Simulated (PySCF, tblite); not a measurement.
# C9H12N2: geometry, infrared bands and NMR shifts

Wanted: the infrared bands and NMR shifts of C9H12N2 (`c1cc(C2CC2)n(C2CC2)n1`), by calculation.

Computed with tblite 0.8.0 and PySCF 2.14.0, with density-fitted response routines of our own, on a single molecule in the gas phase. Atoms count from 0, in the outputs and in this text.

## 1. The molecule as given

23 atoms, charge 0, multiplicity 1; geometry from: force field or distance geometry start.

Bonds of the start (Å): C0–C1 1.41, C1–C2 1.39, C2–C3 1.54, C3–C4 1.51, C4–C5 1.50, C2–N6 1.36, N6–C7 1.48, C7–C8 1.51, C8–C9 1.49, N6–N10 1.34, N10–C0 1.33, C5–C3 1.51, C9–C7 1.50, C0–H11 1.08, C1–H12 1.08, C3–H13 1.09, C4–H14 1.09, C4–H15 1.08, C5–H16 1.08, C5–H17 1.08, C7–H18 1.09, C8–H19 1.09, C8–H20 1.08, C9–H21 1.09, C9–H22 1.08.

## 2. Geometry optimisation with GFN2-xTB

Job settings and geometry (Å):

```
{"job": {"kind": "relax", "xc": "GFN2-xTB", "basis": "xTB"}, "charge": 0, "multiplicity": 1}
C      0.399600     2.566600    -1.126700
C     -0.826900     2.090800    -0.606100
C     -0.517900     0.806500    -0.175200
C     -1.501100    -0.177600     0.489500
C     -1.858700    -1.458800    -0.217100
C     -2.887500    -0.373600    -0.072700
N      0.800500     0.625200    -0.449400
C      1.550100    -0.616900    -0.148900
C      1.808400    -1.096600     1.260100
C      2.939300    -0.606000     0.421200
N      1.378100     1.674300    -1.045300
H      0.590000     3.533100    -1.566900
H     -1.777200     2.597900    -0.524600
H     -1.398100    -0.242400     1.575700
H     -1.458500    -1.620800    -1.214300
H     -1.979000    -2.356500     0.379100
H     -3.167000     0.181500    -0.955400
H     -3.697700    -0.543300     0.626600
H      1.341900    -1.380000    -0.893800
H      1.487500    -0.463100     2.088000
H      1.730900    -2.150000     1.460700
H      3.382200     0.360000     0.658200
H      3.656800    -1.323500     0.047400
```

The run is started by

```console
OMP_NUM_THREADS=1 python probes_run.py task.json out
```

This one command runs all jobs of the session in turn.

What it wrote:

```text
step      E/eV     max force
  0    -848.33335    2.254
  1    -848.44628    0.860
  2    -848.48339    0.598
  3    -848.51614    0.289
  4    -848.52507    0.260
  5    -848.54385    0.261
  6    -848.55215    0.220
  7    -848.55951    0.183
  8    -848.56321    0.169
  9    -848.56737    0.156
 10    -848.57224    0.192
 11    -848.57724    0.151
 12    -848.58068    0.108
 13    -848.58291    0.102
 14    -848.58466    0.090
 15    -848.58601    0.071
 16    -848.58694    0.061
 17    -848.58771    0.056
 18    -848.58854    0.068
 19    -848.58937    0.062
 20    -848.58999    0.057
 21    -848.59040    0.052
 22    -848.59074    0.045
 23    -848.59110    0.043
 24    -848.59146    0.042
 25    -848.59183    0.047
 26    -848.59222    0.049
 27    -848.59270    0.055
 28    -848.59322    0.051
 29    -848.59365    0.045
 30    -848.59399    0.046
 31    -848.59432    0.050
 32    -848.59478    0.056
 33    -848.59534    0.062
 34    -848.59585    0.049
 35    -848.59617    0.039
 36    -848.59639    0.031
 37    -848.59660    0.034
 38    -848.59682    0.031
 39    -848.59701    0.032
 40    -848.59716    0.027
 41    -848.59731    0.032
 42    -848.59750    0.039
 43    -848.59772    0.032
 44    -848.59792    0.031
 45    -848.59809    0.030
 46    -848.59831    0.034
 47    -848.59865    0.044
 48    -848.59916    0.063
 49    -848.59977    0.066
 50    -848.60041    0.058
 51    -848.60113    0.073
 52    -848.60189    0.075
 53    -848.60256    0.057
 54    -848.60309    0.052
 55    -848.60357    0.051
 56    -848.60409    0.070
 57    -848.60459    0.059
 58    -848.60491    0.028
 59    -848.60510    0.027
 60    -848.60530    0.038
 61    -848.60556    0.063
 62    -848.60586    0.063
 63    -848.60623    0.043
 64    -848.60672    0.043
 65    -848.60704    0.056
 66    -848.60772    0.072
 67    -848.60841    0.071
 68    -848.60925    0.063
 69    -848.61023    0.066
 70    -848.61163    0.100
 71    -848.61347    0.109
 72    -848.61532    0.103
 73    -848.61363    0.175
 74    -848.61774    0.090
 75    -848.61866    0.081
 76    -848.62202    0.077
 77    -848.62299    0.084
 78    -848.62496    0.070
 79    -848.62587    0.057
 80    -848.62691    0.069
 81    -848.62777    0.087
 82    -848.62857    0.083
 83    -848.62937    0.064
 84    -848.63001    0.065
 85    -848.63057    0.051
 86    -848.63126    0.053
 87    -848.63189    0.053
 88    -848.63247    0.053
 89    -848.63306    0.062
 90    -848.63357    0.057
 91    -848.63423    0.052
 92    -848.63478    0.046
 93    -848.63525    0.043
 94    -848.63570    0.040
 95    -848.63605    0.046
 96    -848.63628    0.042
 97    -848.63652    0.035
 98    -848.63685    0.032
 99    -848.63723    0.040
100    -848.63757    0.042
101    -848.63793    0.047
102    -848.63827    0.049
103    -848.63861    0.046
104    -848.63892    0.044
105    -848.63922    0.033
106    -848.63931    0.048
107    -848.63962    0.027
108    -848.63976    0.027
109    -848.63990    0.018
110    -848.63998    0.017
111    -848.64007    0.015
112    -848.64016    0.016
113    -848.64021    0.016
114    -848.64025    0.014
115    -848.64028    0.012
116    -848.64031    0.011
117    -848.64033    0.011
118    -848.64035    0.010
```

The steps of the relaxation: (not every step is listed)

```
step  energy from step 0 (eV)  largest force (eV/Å)
   0                   0.0000                2.2537
   1                  -0.1129                0.8595
   2                  -0.1500                0.5982
   3                  -0.1828                0.2888
   4                  -0.1917                0.2603
   5                  -0.2105                0.2612
   6                  -0.2188                0.2198
   7                  -0.2262                0.1827
   8                  -0.2299                0.1689
  18                  -0.2552                0.0680
  28                  -0.2599                0.0512
  38                  -0.2635                0.0312
  48                  -0.2658                0.0632
  58                  -0.2716                0.0282
  68                  -0.2759                0.0628
  78                  -0.2916                0.0703
  88                  -0.2991                0.0530
  98                  -0.3035                0.0320
 108                  -0.3064                0.0266
 113                  -0.3069                0.0158
 114                  -0.3069                0.0141
 115                  -0.3069                0.0118
 116                  -0.3070                0.0108
 117                  -0.3070                0.0113
 118                  -0.3070                0.0100
```

Close pairs (by a distance rule), those that changed most:

```
  bond  before (Å)  after (Å)  change (Å)
 C2–C3       1.542      1.470      -0.072
 N6–C7       1.482      1.421      -0.061
 C0–C1       1.415      1.399      -0.016
C8–H19       1.091      1.079      -0.012
C9–H21       1.089      1.078      -0.011
C1–H12       1.080      1.071      -0.010
 C3–C5       1.509      1.500      -0.009
C0–N10       1.327      1.318      -0.009
```

The end geometry stands in the next job.

## 3. Vibrational analysis with GFN2-xTB

Job settings and geometry (Å):

```
{"job": {"kind": "ir", "xc": "GFN2-xTB", "basis": "xTB"}, "charge": 0, "multiplicity": 1}
C      0.448751     2.412261    -0.947303
C     -0.821168     1.870398    -0.721307
C     -0.582600     0.605617    -0.218915
C     -1.485206    -0.467051     0.222892
C     -2.209630    -1.303015    -0.804475
C     -2.968727    -0.337404     0.046899
N      0.767107     0.464012    -0.185089
C      1.485031    -0.679957     0.255745
C      2.205922    -0.625125     1.576419
C      2.978353    -0.614383     0.293594
N      1.395127     1.555796    -0.618505
H      0.704244     3.379354    -1.332853
H     -1.767063     2.341429    -0.893153
H     -1.140441    -0.987194     1.110316
H     -2.064109    -1.054732    -1.844836
H     -2.321003    -2.360195    -0.617073
H     -3.349290     0.557130    -0.418755
H     -3.606319    -0.727080     0.825660
H      1.006243    -1.607946    -0.034300
H      2.148369     0.296880     2.133454
H      2.218382    -1.513786     2.188275
H      3.421933     0.317806    -0.015994
H      3.531343    -1.495831     0.009380
```

What it wrote:

```text
mode    cm-1     km/mol
  1     -23.2      0.07
  2      28.5      0.18
  3     124.6      1.22
  4     145.6      0.29
  5     149.7      0.07
  6     222.7      0.79
  7     309.2      0.71
  8     366.9      0.67
  9     420.3      1.84
 10     517.9      4.41
 11     585.0      1.63
 12     626.9      4.22
 13     645.4      0.25
 14     704.7      0.15
 15     798.6      3.43
 16     800.7      2.16
 17     806.1      2.69
 18     844.0      0.44
 19     851.7      1.17
 20     864.4      1.12
 21     906.4      9.66
 22     953.8      0.32
 23     967.5      2.41
 24     978.4     10.66
 25    1000.8      6.39
 26    1043.8     15.44
 27    1053.3      3.98
 28    1064.8      1.91
 29    1067.2      1.39
 30    1072.3      1.00
 31    1075.3      2.22
 32    1079.1      1.71
 33    1084.1      1.53
 34    1100.0     10.27
 35    1105.9     14.29
 36    1150.3      0.09
 37    1156.2      0.27
 38    1178.9      8.28
 39    1243.6      7.27
 40    1251.5      0.40
 41    1312.2     11.66
 42    1343.4     37.07
 43    1368.9      3.79
 44    1370.3      8.15
 45    1408.9     32.79
 46    1419.2     11.66
 47    1434.6      0.17
 48    1469.9      8.40
 49    1479.2     13.31
 50    1498.4     29.63
 51    1563.9      6.46
 52    3025.7     24.66
 53    3037.2     20.04
 54    3088.2     26.42
 55    3092.5     10.89
 56    3093.5     20.64
 57    3098.7     14.60
 58    3101.8     30.72
 59    3111.1     17.83
 60    3120.5     40.24
 61    3133.0     18.83
 62    3166.7     24.19
 63    3181.0     40.52
```

Which atoms move in the most intense modes:

```
cm⁻¹  km/mol                                   atoms
1343    37.1                       N6 46 %, N10 19 %
1409    32.8   N6 20 %, H22 19 %, H21 17 %, N10 11 %
1498    29.6               C0 20 %, C2 16 %, C3 10 %
3026    24.7                                H13 89 %
3088    26.4                      H15 74 %, H14 17 %
3102    30.7  H14 39 %, H16 25 %, H17 17 %, H15 11 %
3120    40.2                                H16 67 %
3181    40.5                      H12 76 %, H11 16 %
```

## 4. Chemical shifts: PBE0/pcSseg-1

The job, as its differences from that of step 3:

```diff
@@ -1,2 +1,2 @@
-{"job": {"kind": "ir", "xc": "GFN2-xTB", "basis": "xTB"}, "charge": 0, "multiplicity": 1}
+{"job": {"kind": "nmr", "xc": "PBE0", "basis": "pcSseg-1"}, "charge": 0, "multiplicity": 1}
 C      0.448751     2.412261    -0.947303
```

With the program's defaults for keys left out, this is: GIAO PBE0/pcSseg-1 NMR shielding, non-relativistic, gas phase.

What it wrote:

```text
coarse grid: 19344 points
cycle   1  E = -458.8771295274  dE =  2.240e+00  |g| = 5.186e-01  |ddm| = 4.517e+00
cycle   2  E = -458.8239492207  dE =  5.318e-02  |g| = 7.406e-01  |ddm| = 1.066e+00
cycle   3  E = -458.9414492265  dE = -1.175e-01  |g| = 1.352e-01  |ddm| = 6.490e-01
cycle   4  E = -458.9453211284  dE = -3.872e-03  |g| = 4.913e-02  |ddm| = 1.846e-01
cycle   5  E = -458.9458755250  dE = -5.544e-04  |g| = 1.128e-02  |ddm| = 5.222e-02
cycle   6  E = -458.9458968647  dE = -2.134e-05  |g| = 5.517e-03  |ddm| = 1.269e-02
cycle   7  E = -458.9459030611  dE = -6.196e-06  |g| = 1.583e-03  |ddm| = 6.161e-03
final grid: 187320 points
cycle   8  E = -459.0089567691  dE = -6.566e-05  |g| = 9.789e-03  |ddm| = 5.130e-02
cycle   9  E = -459.0089494954  dE =  7.274e-06  |g| = 1.127e-02  |ddm| = 2.040e-02
cycle  10  E = -459.0089812430  dE = -3.175e-05  |g| = 1.759e-03  |ddm| = 1.164e-02
cycle  11  E = -459.0089819481  dE = -7.052e-07  |g| = 3.796e-04  |ddm| = 2.036e-03
cycle  12  E = -459.0089819761  dE = -2.798e-08  |g| = 1.381e-04  |ddm| = 4.067e-04
cycle  13  E = -459.0089819804  dE = -4.279e-09  |g| = 2.799e-05  |ddm| = 1.570e-04
cycle  14  E = -459.0089819805  dE = -1.357e-10  |g| = 1.338e-05  |ddm| = 3.463e-05
converged SCF energy = -459.0089819805

GIAO shielding tensors (ppm)
atom      isotropic    diamagn.    paramagn.     s11        s22        s33       span
  0 C       46.674     252.403    -205.729    -41.809     44.984    136.847    178.656
  1 C       80.415     261.881    -181.465     11.545     75.026    154.675    143.130
  2 C       37.561     252.313    -214.752    -25.176     14.067    123.794    148.970
  3 C      177.646     245.607     -67.960    149.000    165.350    218.589     69.588
  4 C      174.432     253.222     -78.790    140.470    174.509    208.317     67.848
  5 C      180.818     256.243     -75.426    154.806    176.802    210.846     56.041
  6 N       30.745     334.065    -303.320    -80.419     49.272    123.381    203.800
  7 C      155.888     241.209     -85.321    120.656    135.470    211.538     90.882
  8 C      175.839     253.762     -77.923    143.105    175.503    208.910     65.804
  9 C      181.378     257.479     -76.101    153.481    179.851    210.801     57.320
 10 N      -67.730     321.970    -389.699   -291.560    -76.739    165.110    456.669
 11 H       24.410      30.799      -6.390     21.500     25.211     26.519      5.020
 12 H       25.869      34.951      -9.083     21.975     25.936     29.694      7.719
 13 H       29.731      33.484      -3.752     21.269     29.767     38.158     16.889
 14 H       31.384      32.052      -0.668     26.406     28.842     38.905     12.499
 15 H       30.820      31.166      -0.346     25.383     26.322     40.755     15.372
 16 H       30.702      32.807      -2.104     23.948     28.695     39.464     15.515
 17 H       30.713      30.514       0.199     24.417     26.664     41.059     16.641
 18 H       28.180      32.757      -4.577     19.923     29.562     35.055     15.132
 19 H       31.141      32.015      -0.875     26.139     28.893     38.389     12.250
 20 H       30.956      31.127      -0.171     25.535     26.405     40.928     15.393
 21 H       29.196      32.057      -2.861     21.933     27.467     38.188     16.255
 22 H       30.773      30.633       0.140     24.607     26.652     41.060     16.453
```

Wall time 60 s (1 thread of Arm Neoverse V1, shared host); peak memory 1.1 GiB.

Shifts follow as δ = σ(reference) − σ, with reference shieldings (ppm) from runs at the same level and on the same kind of geometry: 1H TMS 31.72, 13C TMS 186.9, 15N NH3 267.7. The references are single molecules in the gas phase, so shifts against H2O, NH3 or PH3 are not on the usual liquid scales. Atoms listed in one row are averaged.

```
   atoms                                          environment  σ (ppm)  δ (ppm)  δ scaled to CDCl3
      C2  substituted aromatic carbon next to a ring nitrogen     37.6    149.4              143.9
      C0                  aromatic CH next to a ring nitrogen     46.7    140.3              135.0
      C1                                          aromatic CH     80.4    106.5              102.0
      C7                           three-membered-ring carbon    155.9     31.0               28.4
  C4, C5                           three-membered-ring carbon    177.6      9.3                7.2
      C3                           three-membered-ring carbon    177.6      9.3                7.1
  C8, C9                           three-membered-ring carbon    178.6      8.3                6.2
     H11   hydrogen on an aromatic CH next to a ring nitrogen    24.41     7.31               6.99
     H12                           hydrogen on an aromatic CH    25.87     5.85               5.62
     H18             hydrogen on a three-membered-ring carbon    28.18     3.54               3.44
     H13             hydrogen on a three-membered-ring carbon    29.73     1.99               1.98
H19, H21             hydrogen on a three-membered-ring carbon    30.17     1.55               1.57
H15, H17             hydrogen on a three-membered-ring carbon    30.77     0.95               1.00
H20, H22             hydrogen on a three-membered-ring carbon    30.86     0.85               0.91
H14, H16             hydrogen on a three-membered-ring carbon    31.04     0.67               0.74
     N10                   pyridine-type nitrogen of an azole    -67.7    335.5                  –
      N6                           pyrrole-type ring nitrogen     30.7    237.0                  –
```

The scaled column applies a straight-line fit of computed shieldings to shifts measured in CDCl3 (root-mean-square error 0.16 ppm for H, 1.9 ppm for C).

Charges from the same density, by scheme (e):

```
 atoms  Mulliken    IAO  Hirshfeld  ESP fit
    C0      0.16  -0.08      -0.04    -0.08
    C1     -0.38  -0.27      -0.11    -0.28
    C2      0.45   0.06       0.03    -0.02
    C3     -0.29  -0.15      -0.04    -0.15
C4, C5     -0.16  -0.29      -0.08    -0.30
    N6     -0.53   0.04       0.04     0.42
    C7      0.00  -0.05       0.01    -0.26
C8, C9     -0.19  -0.29      -0.09    -0.25
   N10     -0.23  -0.27      -0.14    -0.38
```

Mayer bond orders: C0–C1 1.37, C1–C2 1.37, C2–C3 1.06, C3–C4 0.91, C4–C5 0.99, C2–N6 1.02, N6–C7 0.90, C7–C8 0.94, C8–C9 0.98, N6–N10 1.22, N10–C0 1.53, C5–C3 0.97, C9–C7 0.98.

Ring of atoms C0, C1, C2, N6, N10: NICS(0) -12.7, NICS(1) -11.8, NICS(1)zz -28.7 ppm.

Ring of atoms C3, C4, C5: NICS(0) -43.2, NICS(1) -7.9, NICS(1)zz -21.9 ppm.

In rings of three or four atoms NICS is ruled by the nearby σ bonds, so it says little on aromaticity.

Ring of atoms C7, C8, C9: NICS(0) -41.2, NICS(1) -7.6, NICS(1)zz -20.6 ppm.

In rings of three or four atoms NICS is ruled by the nearby σ bonds, so it says little on aromaticity.

## 5. Summary of results

```
                                 quantity                                               value
strongest single infrared mode (GFN2-xTB)                                3181 cm⁻¹, 41 km/mol
             zero-point energy (GFN2-xTB)                                      120.5 kcal/mol
   13C shifts against TMS (PBE0/pcSseg-1)        149.4, 140.3, 106.5, 31.0, 9.3, 9.3, 8.3 ppm
    1H shifts against TMS (PBE0/pcSseg-1)  7.31, 5.85, 3.54, 1.99, 1.55, 0.95, 0.85, 0.67 ppm
   15N shifts against NH3 (PBE0/pcSseg-1)                                    335.5, 237.0 ppm
```

Over 118 steps the energy fell by 0.307 eV; of the bonded pairs, C2–C3 changed most, 1.542 to 1.470 Å. The lowest mode is imaginary (23i cm⁻¹), so the xTB geometry is not a minimum. The strongest single mode, at 3181 cm⁻¹, moves mainly H12. GFN2-xTB is a fitted tight-binding method: band positions and strengths are rough. Its intensities can rank the bands wrongly. At PBE0/pcSseg-1: The largest span, 457 ppm, is at N10, where the paramagnetic term is -390 ppm. NICS(1)zz of -29 ppm above the planar ring from C0 marks a diatropic (aromatic) ring current.
